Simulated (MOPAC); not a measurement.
# C8H14Si (SMILES C=C[C@@H]1C[C@]12CC[Si@H]2C), step by step

We compute a structure relaxation (singlet C8H14Si, PM6), then vibrational wavenumbers (singlet C8H14Si, PM6), then the charge distribution (singlet C8H14Si, PM6), then the excited states (singlet C8H14Si, INDO/S(14 orbitals)), then a single-point energy (triplet C8H14Si, PM6), then a structure relaxation (triplet C8H14Si, PM6) of C8H14Si. 

Program for the calculation: MOPAC 23.2.5.

3 further runs of the same task are left out: 3 set aside as unsound or not needed.

**1. The structure to begin with**

The species is C8H14Si (23 atoms), meant as a singlet with charge 0. As SMILES, `C=C[C@@H]1C[C@]12CC[Si@H]2C`. All atoms were displaced at random from a relaxed shape. The run starts from this shape.

Some bond lengths: C1–C2 1.311 Å, C2–C3 1.492 Å, C3–C4 1.579 Å, C3–C5 1.480 Å, C4–C5 1.525 Å, C5–C6 1.436 Å, C6–C7 1.566 Å, C5–Si8 1.812 Å, C7–Si8 1.902 Å, Si8–C9 1.830 Å, C1–H10 1.038 Å, C1–H11 1.115 Å, C2–H12 1.088 Å, C3–H13 1.069 Å, C4–H14 1.144 Å, C4–H15 1.035 Å. Some angles: C1–C2–C3 123.5°, C2–C3–C4 117.1°, C2–C3–C5 117.3°, C4–C3–C5 59.7°, C3–C4–C5 56.9°, C3–C5–C4 63.4°, C3–C5–C6 131.9°, C3–C5–Si8 125.1°, C4–C5–C6 125.7°, C4–C5–Si8 120.2°.

**2. A structure relaxation at PM6 (COSMO acetonitrile) (run 1)**

run.mop

```
PM6 EPS=35.7 CYCLES=300 GNORM=0.1 BFGS PRECISE AUX(PRECISION=6) T=10M THREADS=1
C8H14Si, PM6

C      3.199462 +1     0.054965 +1     1.022060 +1
C      2.579937 +1    -0.371193 +1    -0.051344 +1
C      1.192312 +1    -0.919016 +1    -0.037657 +1
C      0.360834 +1    -0.807468 +1    -1.375632 +1
C      0.079372 +1     0.050312 +1    -0.147083 +1
C      0.051113 +1     1.485587 +1    -0.115084 +1
C     -1.497894 +1     1.679083 +1     0.004927 +1
Si    -1.509186 +1    -0.086064 +1     0.714157 +1
C     -2.872069 +1    -1.120154 +1     0.064775 +1
H      4.169640 +1     0.412383 +1     0.933047 +1
H      2.657120 +1     0.156256 +1     1.991219 +1
H      3.137047 +1    -0.487922 +1    -0.978585 +1
H      1.057628 +1    -1.842636 +1     0.484269 +1
H      0.913589 +1    -0.304295 +1    -2.241334 +1
H     -0.199688 +1    -1.631454 +1    -1.656618 +1
H      0.618221 +1     1.908833 +1     0.702878 +1
H      0.483167 +1     1.996669 +1    -1.066631 +1
H     -1.946184 +1     1.697877 +1    -0.945550 +1
H     -1.818386 +1     2.412987 +1     0.648747 +1
H     -1.304424 +1    -0.096318 +1     2.178434 +1
H     -2.947766 +1    -0.999716 +1    -1.010090 +1
H     -2.698449 +1    -2.159475 +1     0.280242 +1
H     -3.842006 +1    -0.816877 +1     0.439809 +1
```

Launch:

```console
mopac run.mop
```

run.out:

```text
MOPAC v23.2.5
PM6 CALCULATION RESULTS

 *  PM6        - The PM6 Hamiltonian to be used
 *  EPS=35.7   - USE COSMO IMPLICIT SOLVATION MODEL
 *  PRECISE    - TIGHTER CRITERIA TO BE USED
 *  BFGS       - USE THE BFGS GEOMETRY OPTIMIZER
 *  THREADS=1  - MULTI-THREADING NOT USED
 *  CYCLES=    - DO A MAXIMUM OF 300 STEPS
 *  GNORM      - EXIT WHEN GRADIENT NORM DROPS BELOW 0.100
 *  AUX        - OUTPUT AUXILIARY INFORMATION
PM6 EPS=35.7 CYCLES=300 GNORM=0.1 BFGS PRECISE AUX(PRECISION=6) T=10M THREADS=1
 C8H14Si, PM6

   ATOM   CHEMICAL          X               Y               Z
  NUMBER   SYMBOL      (ANGSTROMS)     (ANGSTROMS)     (ANGSTROMS)

     1       C          3.19946200  *   0.05496500  *   1.02206000  *
     2       C          2.57993700  *  -0.37119300  *  -0.05134400  *
     3       C          1.19231200  *  -0.91901600  *  -0.03765700  *
     4       C          0.36083400  *  -0.80746800  *  -1.37563200  *
     5       C          0.07937200  *   0.05031200  *  -0.14708300  *
     6       C          0.05111300  *   1.48558700  *  -0.11508400  *
     7       C         -1.49789400  *   1.67908300  *   0.00492700  *
     8      Si         -1.50918600  *  -0.08606400  *   0.71415700  *
     9       C         -2.87206900  *  -1.12015400  *   0.06477500  *
    10       H          4.16964000  *   0.41238300  *   0.93304700  *
[... 9 lines of this table left out ...]
    20       H         -1.30442400  *  -0.09631800  *   2.17843400  *
    21       H         -2.94776600  *  -0.99971600  *  -1.01009000  *
    22       H         -2.69844900  *  -2.15947500  *   0.28024200  *
    23       H         -3.84200600  *  -0.81687700  *   0.43980900  *

          CARTESIAN COORDINATES

    NO.       ATOM           X           Y           Z

     1         C          3.1995      0.0550      1.0221
     2         C          2.5799     -0.3712     -0.0513
     3         C          1.1923     -0.9190     -0.0377
     4         C          0.3608     -0.8075     -1.3756
     5         C          0.0794      0.0503     -0.1471
     6         C          0.0511      1.4856     -0.1151
     7         C         -1.4979      1.6791      0.0049
     8        Si         -1.5092     -0.0861      0.7142
     9         C         -2.8721     -1.1202      0.0648
    10         H          4.1696      0.4124      0.9330
[... 9 lines of this table left out ...]
    20         H         -1.3044     -0.0963      2.1784
    21         H         -2.9478     -0.9997     -1.0101
    22         H         -2.6984     -2.1595      0.2802
    23         H         -3.8420     -0.8169      0.4398

           Empirical Formula: C8 H14 Si  =    23 atoms

      MOLECULAR POINT GROUP   :   C1

      RHF CALCULATION, NO. OF DOUBLY OCCUPIED LEVELS = 25

          Geometry optimization using BFGS
 CYCLE:     1 TIME:   0.043 TIME LEFT: 10.00M  GRAD.:   115.695 HEAT:  24.89884
 CYCLE:     2 TIME:   0.039 TIME LEFT: 10.00M  GRAD.:    89.547 HEAT:  22.02695
 CYCLE:     3 TIME:   0.023 TIME LEFT: 10.00M  GRAD.:   106.311 HEAT:  21.60576
 CYCLE:     4 TIME:   0.027 TIME LEFT: 10.00M  GRAD.:    42.037 HEAT:  17.73529
 CYCLE:     5 TIME:   0.027 TIME LEFT: 10.00M  GRAD.:    41.119 HEAT:  17.61676
 CYCLE:     6 TIME:   0.023 TIME LEFT: 10.00M  GRAD.:    57.828 HEAT:  16.61073
 CYCLE:     7 TIME:   0.027 TIME LEFT: 10.00M  GRAD.:    44.428 HEAT:  15.27860
 CYCLE:     8 TIME:   0.023 TIME LEFT: 10.00M  GRAD.:    27.527 HEAT:  14.43124
 CYCLE:     9 TIME:   0.027 TIME LEFT:  9.99M  GRAD.:    18.247 HEAT:  13.60299
 CYCLE:    10 TIME:   0.023 TIME LEFT:  9.99M  GRAD.:    14.671 HEAT:  13.25136
 CYCLE:    11 TIME:   0.023 TIME LEFT:  9.99M  GRAD.:    11.980 HEAT:  12.94693
 CYCLE:    12 TIME:   0.027 TIME LEFT:  9.99M  GRAD.:    10.977 HEAT:  12.75040
 CYCLE:    13 TIME:   0.023 TIME LEFT:  9.99M  GRAD.:     9.659 HEAT:  12.59649
 CYCLE:    14 TIME:   0.023 TIME LEFT:  9.99M  GRAD.:     8.849 HEAT:  12.48280
 CYCLE:    15 TIME:   0.027 TIME LEFT:  9.99M  GRAD.:     8.427 HEAT:  12.37993
 CYCLE:    16 TIME:   0.035 TIME LEFT:  9.99M  GRAD.:    11.331 HEAT:  12.25122
 CYCLE:    17 TIME:   0.023 TIME LEFT:  9.99M  GRAD.:     6.775 HEAT:  12.19027
 CYCLE:    18 TIME:   0.035 TIME LEFT:  9.99M  GRAD.:     5.299 HEAT:  12.09391
 CYCLE:    19 TIME:   0.051 TIME LEFT:  9.99M  GRAD.:    13.203 HEAT:  11.98772
 CYCLE:    20 TIME:   0.023 TIME LEFT:  9.99M  GRAD.:     8.850 HEAT:  11.91159
 CYCLE:    21 TIME:   0.039 TIME LEFT:  9.99M  GRAD.:     6.554 HEAT:  11.77519
 CYCLE:    22 TIME:   0.051 TIME LEFT:  9.99M  GRAD.:    31.604 HEAT:  11.65253
 CYCLE:    23 TIME:   0.074 TIME LEFT:  9.99M  GRAD.:     9.136 HEAT:  11.65114
 CYCLE:    24 TIME:   0.047 TIME LEFT:  9.99M  GRAD.:    11.300 HEAT:  11.52019
 CYCLE:    25 TIME:   0.023 TIME LEFT:  9.99M  GRAD.:     6.746 HEAT:  11.46251
 CYCLE:    26 TIME:   0.039 TIME LEFT:  9.99M  GRAD.:     6.656 HEAT:  11.38630
 CYCLE:    27 TIME:   0.047 TIME LEFT:  9.98M  GRAD.:    10.246 HEAT:  11.32780
 CYCLE:    28 TIME:   0.051 TIME LEFT:  9.98M  GRAD.:     5.086 HEAT:  11.32777
 CYCLE:    29 TIME:   0.023 TIME LEFT:  9.98M  GRAD.:     3.995 HEAT:  11.31309
 CYCLE:    30 TIME:   0.035 TIME LEFT:  9.98M  GRAD.:     5.874 HEAT:  11.27750
 CYCLE:    31 TIME:   0.023 TIME LEFT:  9.98M  GRAD.:     4.621 HEAT:  11.26618
 CYCLE:    32 TIME:   0.035 TIME LEFT:  9.98M  GRAD.:     3.965 HEAT:  11.24563
 CYCLE:    33 TIME:   0.035 TIME LEFT:  9.98M  GRAD.:     4.859 HEAT:  11.22933
 CYCLE:    34 TIME:   0.035 TIME LEFT:  9.98M  GRAD.:     5.316 HEAT:  11.21206
 CYCLE:    35 TIME:   0.039 TIME LEFT:  9.98M  GRAD.:     4.724 HEAT:  11.18585
 CYCLE:    36 TIME:   0.023 TIME LEFT:  9.98M  GRAD.:     4.904 HEAT:  11.17110
 CYCLE:    37 TIME:   0.023 TIME LEFT:  9.98M  GRAD.:     5.384 HEAT:  11.13649
 CYCLE:    38 TIME:   0.039 TIME LEFT:  9.98M  GRAD.:     8.085 HEAT:  11.07244
 CYCLE:    39 TIME:   0.023 TIME LEFT:  9.98M  GRAD.:     7.822 HEAT:  11.05570
 CYCLE:    40 TIME:   0.051 TIME LEFT:  9.98M  GRAD.:     8.470 HEAT:  10.92055
 CYCLE:    41 TIME:   0.051 TIME LEFT:  9.98M  GRAD.:    14.845 HEAT:  10.81574
 CYCLE:    42 TIME:   0.035 TIME LEFT:  9.98M  GRAD.:     6.474 HEAT:  10.70717
 CYCLE:    43 TIME:   0.051 TIME LEFT:  9.97M  GRAD.:    10.121 HEAT:  10.61673
 CYCLE:    44 TIME:   0.023 TIME LEFT:  9.97M  GRAD.:     7.608 HEAT:  10.57308
 CYCLE:    45 TIME:   0.023 TIME LEFT:  9.97M  GRAD.:     6.531 HEAT:  10.54574
 CYCLE:    46 TIME:   0.039 TIME LEFT:  9.97M  GRAD.:     6.503 HEAT:  10.46226
 CYCLE:    47 TIME:   0.023 TIME LEFT:  9.97M  GRAD.:     7.135 HEAT:  10.42917
 CYCLE:    48 TIME:   0.039 TIME LEFT:  9.97M  GRAD.:     9.797 HEAT:  10.32845
 CYCLE:    49 TIME:   0.023 TIME LEFT:  9.97M  GRAD.:     7.685 HEAT:  10.28956
 CYCLE:    50 TIME:   0.027 TIME LEFT:  9.97M  GRAD.:     5.159 HEAT:  10.20355
 CYCLE:    51 TIME:   0.023 TIME LEFT:  9.97M  GRAD.:     4.956 HEAT:  10.15654
 CYCLE:    52 TIME:   0.027 TIME LEFT:  9.97M  GRAD.:     4.355 HEAT:  10.14449
 CYCLE:    53 TIME:   0.023 TIME LEFT:  9.97M  GRAD.:     3.468 HEAT:  10.12351
 CYCLE:    54 TIME:   0.039 TIME LEFT:  9.97M  GRAD.:     4.142 HEAT:  10.10303
 CYCLE:    55 TIME:   0.035 TIME LEFT:  9.97M  GRAD.:     3.583 HEAT:  10.08906
 CYCLE:    56 TIME:   0.027 TIME LEFT:  9.97M  GRAD.:     2.978 HEAT:  10.05323
 CYCLE:    57 TIME:   0.047 TIME LEFT:  9.97M  GRAD.:     2.915 HEAT:  10.04618
 CYCLE:    58 TIME:   0.027 TIME LEFT:  9.97M  GRAD.:     3.049 HEAT:  10.04021
 CYCLE:    59 TIME:   0.023 TIME LEFT:  9.97M  GRAD.:     3.028 HEAT:  10.02883
 CYCLE:    60 TIME:   0.027 TIME LEFT:  9.97M  GRAD.:     3.064 HEAT:  10.00129
 CYCLE:    61 TIME:   0.074 TIME LEFT:  9.97M  GRAD.:     4.388 HEAT:  10.00046
 CYCLE:    62 TIME:   0.027 TIME LEFT:  9.96M  GRAD.:     2.712 HEAT:  9.989201
 CYCLE:    63 TIME:   0.039 TIME LEFT:  9.96M  GRAD.:     1.893 HEAT:  9.974674
 CYCLE:    64 TIME:   0.023 TIME LEFT:  9.96M  GRAD.:     1.566 HEAT:  9.965915
 CYCLE:    65 TIME:   0.043 TIME LEFT:  9.96M  GRAD.:     1.734 HEAT:  9.953011

                    NO POINT LOWER IN ENERGY THAN THE STARTING POINT
                    COULD BE FOUND IN THE LINE MINIMIZATION
 CYCLE:    66 TIME:   0.156 TIME LEFT:  9.96M  GRAD.:     1.102 HEAT:  9.953011
 CYCLE:    67 TIME:   0.070 TIME LEFT:  9.96M  GRAD.:     1.995 HEAT:  9.952121
 CYCLE:    68 TIME:   0.043 TIME LEFT:  9.96M  GRAD.:     2.435 HEAT:  9.950006
 CYCLE:    69 TIME:   0.035 TIME LEFT:  9.96M  GRAD.:     2.869 HEAT:  9.946033
 CYCLE:    70 TIME:   0.039 TIME LEFT:  9.96M  GRAD.:     3.961 HEAT:  9.923638
 CYCLE:    71 TIME:   0.039 TIME LEFT:  9.96M  GRAD.:     3.019 HEAT:  9.922008
 CYCLE:    72 TIME:   0.035 TIME LEFT:  9.96M  GRAD.:     2.663 HEAT:  9.921661
 CYCLE:    73 TIME:   0.039 TIME LEFT:  9.96M  GRAD.:     2.105 HEAT:  9.919731
 CYCLE:    74 TIME:   0.039 TIME LEFT:  9.95M  GRAD.:     1.798 HEAT:  9.917675
 CYCLE:    75 TIME:   0.039 TIME LEFT:  9.95M  GRAD.:     1.832 HEAT:  9.915407
 CYCLE:    76 TIME:   0.039 TIME LEFT:  9.95M  GRAD.:     2.143 HEAT:  9.913261
 CYCLE:    77 TIME:   0.035 TIME LEFT:  9.95M  GRAD.:     2.030 HEAT:  9.909967
 CYCLE:    78 TIME:   0.043 TIME LEFT:  9.95M  GRAD.:     2.124 HEAT:  9.909034
 CYCLE:    79 TIME:   0.039 TIME LEFT:  9.95M  GRAD.:     1.779 HEAT:  9.908665
 CYCLE:    80 TIME:   0.023 TIME LEFT:  9.95M  GRAD.:     2.506 HEAT:  9.906796
 CYCLE:    81 TIME:   0.027 TIME LEFT:  9.95M  GRAD.:     2.510 HEAT:  9.903551
 CYCLE:    82 TIME:   0.023 TIME LEFT:  9.95M  GRAD.:     2.817 HEAT:  9.899172
 CYCLE:    83 TIME:   0.051 TIME LEFT:  9.95M  GRAD.:     2.710 HEAT:  9.886604
 CYCLE:    84 TIME:   0.023 TIME LEFT:  9.95M  GRAD.:     3.438 HEAT:  9.885263
 CYCLE:    85 TIME:   0.027 TIME LEFT:  9.95M  GRAD.:     3.292 HEAT:  9.872527
 CYCLE:    86 TIME:   0.023 TIME LEFT:  9.95M  GRAD.:     4.961 HEAT:  9.869338
 CYCLE:    87 TIME:   0.027 TIME LEFT:  9.95M  GRAD.:     3.688 HEAT:  9.857224
 CYCLE:    88 TIME:   0.023 TIME LEFT:  9.95M  GRAD.:     6.158 HEAT:  9.850949
 CYCLE:    89 TIME:   0.023 TIME LEFT:  9.95M  GRAD.:     3.134 HEAT:  9.842315
 CYCLE:    90 TIME:   0.039 TIME LEFT:  9.95M  GRAD.:     1.671 HEAT:  9.837063
 CYCLE:    91 TIME:   0.027 TIME LEFT:  9.95M  GRAD.:     1.953 HEAT:  9.836914
 CYCLE:    92 TIME:   0.035 TIME LEFT:  9.95M  GRAD.:     4.983 HEAT:  9.830908
 CYCLE:    93 TIME:   0.070 TIME LEFT:  9.94M  GRAD.:     2.132 HEAT:  9.830805
 CYCLE:    94 TIME:   0.043 TIME LEFT:  9.94M  GRAD.:     1.523 HEAT:  9.830487
 CYCLE:    95 TIME:   0.023 TIME LEFT:  9.94M  GRAD.:     1.296 HEAT:  9.825314
 CYCLE:    96 TIME:   0.027 TIME LEFT:  9.94M  GRAD.:     0.851 HEAT:  9.823566
 CYCLE:    97 TIME:   0.023 TIME LEFT:  9.94M  GRAD.:     0.738 HEAT:  9.822880

                    NO POINT LOWER IN ENERGY THAN THE STARTING POINT
                    COULD BE FOUND IN THE LINE MINIMIZATION
 CYCLE:    98 TIME:   0.148 TIME LEFT:  9.94M  GRAD.:     0.748 HEAT:  9.822880
 CYCLE:    99 TIME:   0.062 TIME LEFT:  9.94M  GRAD.:     0.760 HEAT:  9.822865
 CYCLE:   100 TIME:   0.039 TIME LEFT:  9.94M  GRAD.:     0.817 HEAT:  9.822604
 CYCLE:   101 TIME:   0.039 TIME LEFT:  9.94M  GRAD.:     0.781 HEAT:  9.822075
 CYCLE:   102 TIME:   0.039 TIME LEFT:  9.94M  GRAD.:     0.761 HEAT:  9.821632
 CYCLE:   103 TIME:   0.039 TIME LEFT:  9.94M  GRAD.:     0.738 HEAT:  9.821493
 CYCLE:   104 TIME:   0.023 TIME LEFT:  9.94M  GRAD.:     0.935 HEAT:  9.820664
 CYCLE:   105 TIME:   0.039 TIME LEFT:  9.93M  GRAD.:     0.789 HEAT:  9.819865
 CYCLE:   106 TIME:   0.035 TIME LEFT:  9.93M  GRAD.:     0.763 HEAT:  9.819708

                    NO POINT LOWER IN ENERGY THAN THE STARTING POINT
                    COULD BE FOUND IN THE LINE MINIMIZATION
 CYCLE:   107 TIME:   0.113 TIME LEFT:  9.93M  GRAD.:     0.761 HEAT:  9.819708

                    NO POINT LOWER IN ENERGY THAN THE STARTING POINT
                    COULD BE FOUND IN THE LINE MINIMIZATION

                    SINCE COS WAS JUST RESET,THE SEARCH IS BEING ENDED

 -------------------------------------------------------------------------------
 PM6 EPS=35.7 CYCLES=300 GNORM=0.1 BFGS PRECISE AUX(PRECISION=6) T=10M THREADS=1
 C8H14Si, PM6

     THE LINE MINIMIZATION FAILED TWICE IN A ROW.   TAKE CARE!
     SCF FIELD WAS ACHIEVED

                              PM6 CALCULATION

          FINAL HEAT OF FORMATION =          9.81971 KCAL/MOL =      41.08566 KJ/MOL
          VAN DER WAALS AREA      =        192.42 SQUARE ANGSTROMS

          DIELECTRIC ENERGY       =         -0.09367 EV
          COSMO AREA              =        192.42 SQUARE ANGSTROMS
          COSMO VOLUME            =        203.62 CUBIC ANGSTROMS

          GRADIENT NORM           =          0.76318          =       0.15913 PER ATOM
          IONIZATION POTENTIAL    =          9.501602 EV
          HOMO LUMO ENERGIES (EV) =         -9.502  0.713
          NO. OF FILLED LEVELS    =         25
          MOLECULAR WEIGHT        =        138.2841         POINT GROUP:  C1

          MOLECULAR DIMENSIONS (Angstroms)

            Atom       Atom       Distance
            H    23    H    10     8.21768
            H    19    H    15     5.38127
            H    20    H    17     4.08487

          SCF CALCULATIONS        =        223

          WALL-CLOCK TIME         =      4.199 SECONDS
          COMPUTATION TIME        =      4.193 SECONDS

   ATOM   CHEMICAL          X               Y               Z
  NUMBER   SYMBOL      (ANGSTROMS)     (ANGSTROMS)     (ANGSTROMS)

     1       C          3.08200632  *   0.28789469  *   1.13603773  *
     2       C          2.61890986  *  -0.26034206  *   0.01392825  *
     3       C          1.31192331  *  -0.96155564  *  -0.06520970  *
     4       C          0.59979399  *  -1.09454822  *  -1.40105929  *
     5       C          0.02749137  *  -0.18289274  *  -0.33770211  *
     6       C         -0.01081962  *   1.35747503  *  -0.48888093  *
     7       C         -1.35295148  *   1.78289029  *   0.17542389  *
     8      Si         -1.61322078  *  -0.03760422  *   0.54464293  *
     9       C         -3.08094365  *  -0.87787674  *  -0.20562803  *
    10       H          4.03617414  *   0.78978124  *   1.20306650  *
[... 9 lines of this table left out ...]
    20       H         -1.55123711  *  -0.37588583  *   1.97032398  *
    21       H         -3.18798556  *  -0.67370467  *  -1.28187762  *
    22       H         -3.00722990  *  -1.97425643  *  -0.08790444  *
    23       H         -4.01778481  *  -0.55981711  *   0.28511786  *

                             CARTESIAN COORDINATES

   1    C        3.082006319     0.287894695     1.136037729
   2    C        2.618909858    -0.260342056     0.013928252
   3    C        1.311923308    -0.961555639    -0.065209702
   4    C        0.599793994    -1.094548223    -1.401059285
   5    C        0.027491366    -0.182892737    -0.337702107
   6    C       -0.010819618     1.357475027    -0.488880932
   7    C       -1.352951478     1.782890289     0.175423893
   8   Si       -1.613220783    -0.037604220     0.544642933
   9    C       -3.080943653    -0.877876742    -0.205628026
  10    H        4.036174135     0.789781236     1.203066496
[... 9 lines of this table left out ...]
  20    H       -1.551237107    -0.375885830     1.970323981
  21    H       -3.187985560    -0.673704668    -1.281877618
  22    H       -3.007229897    -1.974256425    -0.087904437
  23    H       -4.017784815    -0.559817110     0.285117858

           Empirical Formula: C8 H14 Si  =    23 atoms

      MOLECULAR POINT GROUP   :   C1

                  EIGENVALUES
 -30.07304 -27.25231 -26.45079 -24.66955 -21.50075 -21.09318 -20.02015 -18.39248
 -16.56582 -15.69420 -15.29491 -15.01321 -14.10924 -13.54042 -13.35349 -13.17056
 -12.69697 -12.30986 -11.80949 -11.32545 -11.04019 -10.62847 -10.16979  -9.78841
  -9.50160   0.71328   0.94702   1.19028   1.64126   1.91326   2.05173   2.94414
   3.15298   3.90698   4.16239   4.44896   4.62622   4.75376   4.80809   4.99273
   5.07585   5.73793   5.85303   5.97860   6.02674   6.06073   6.07611   6.29183
   6.42423   6.48978   6.53114   6.59931   6.70163   6.97073   7.18686

              NET ATOMIC CHARGES AND DIPOLE CONTRIBUTIONS

  ATOM NO.   TYPE          CHARGE      No. of ELECS.   s-Pop       p-Pop       d-Pop
    1          C          -0.391625        4.3916     1.11993     3.27170
    2          C          -0.075040        4.0750     1.10975     2.96529
    3          C          -0.154241        4.1542     1.07517     3.07908
    4          C          -0.355065        4.3551     1.08504     3.27003
    5          C          -0.176087        4.1761     1.10033     3.07576
    6          C          -0.198315        4.1983     1.07303     3.12529
    7          C          -0.548291        4.5483     1.08894     3.45935
    8         Si           0.436933        3.5631     1.16012     1.67851     0.72444
    9          C          -0.724424        4.7244     1.07572     3.64871
   10          H           0.156142        0.8439     0.84386
[... 9 lines of this table left out ...]
   20          H           0.041024        0.9590     0.95898
   21          H           0.190495        0.8095     0.80950
   22          H           0.200246        0.7998     0.79975
   23          H           0.197987        0.8020     0.80201
 DIPOLE           X         Y         Z       TOTAL
 POINT-CHG.    -0.805    -0.425     0.631     1.107
 HYBRID        -0.098     0.318    -1.083     1.133
 SUM           -0.903    -0.107    -0.453     1.016

          ATOMIC ORBITAL ELECTRON POPULATIONS

     Atom    s        px        py        pz      x^2-y^2     xz        z^2       yz        xy
    1  C   1.11993   1.12198   1.07098   1.07874
    2  C   1.10975   0.98099   0.95096   1.03334
    3  C   1.07517   0.95483   1.08656   1.03769
    4  C   1.08504   1.13342   1.12865   1.00796
    5  C   1.10033   1.05943   0.95699   1.05933
    6  C   1.07303   1.02321   0.99277   1.10930
    7  C   1.08894   1.08301   1.22092   1.15542
    8 Si   1.16012   0.51149   0.49931   0.66772   0.20136   0.10456   0.21674   0.07847   0.12330
    9  C   1.07572   1.24372   1.20685   1.19814
   10  H   0.84386
   11  H   0.83900
   12  H   0.85750
   13  H   0.83922
   14  H   0.83988
   15  H   0.84176
   16  H   0.85688
   17  H   0.86343
   18  H   0.83433
   19  H   0.82775
   20  H   0.95898
   21  H   0.80950
   22  H   0.79975
   23  H   0.80201

 *                    *
 * JOB ENDED NORMALLY *
 *                    *

 TOTAL JOB TIME:             4.20 SECONDS

 == MOPAC DONE ==
```

Wall time 4.5 s (1 thread of Arm Neoverse N1, shared host).

The path in brief:

```
step  energy from the first frame kept (eV)  largest force (eV/Å)
   0                                 0.0000                2.8922
   5                                -0.3594                1.2968
  10                                -0.5183                0.2543
  15                                -0.5485                0.2817
  20                                -0.5691                0.1315
  25                                -0.5860                0.1332
  30                                -0.5912                0.0859
  35                                -0.5953                0.0739
  40                                -0.6107                0.4283
  45                                -0.6260                0.1330
  50                                -0.6393                0.0780
  55                                -0.6438                0.0557
  60                                -0.6461                0.0783
  65                                -0.6481                0.0322
  70                                -0.6495                0.0587
  75                                -0.6498                0.0549
  80                                -0.6503                0.0459
  85                                -0.6517                0.0943
  90                                -0.6531                0.0457
  95                                -0.6537                0.0164
 100                                -0.6538                0.0202
 105                                -0.6539                0.0141
 106                                -0.6539                0.0141
```

After the run. Some bond lengths: C1–C2 1.332 Å, C2–C3 1.485 Å, C3–C4 1.520 Å, C3–C5 1.527 Å, C4–C5 1.513 Å, C5–C6 1.548 Å, C6–C7 1.557 Å, C5–Si8 1.869 Å, C7–Si8 1.876 Å, Si8–C9 1.850 Å, C1–H10 1.080 Å, C1–H11 1.082 Å, C2–H12 1.093 Å, C3–H13 1.102 Å, C4–H14 1.089 Å, C4–H15 1.088 Å. Some angles: C1–C2–C3 123.0°, C2–C3–C4 120.0°, C2–C3–C5 120.6°, C4–C3–C5 59.6°, C3–C4–C5 60.4°, C3–C5–C4 60.0°, C3–C5–C6 123.1°, C3–C5–Si8 134.0°, C4–C5–C6 122.7°, C4–C5–Si8 135.3°.

(Continued in part 2 of 4.)
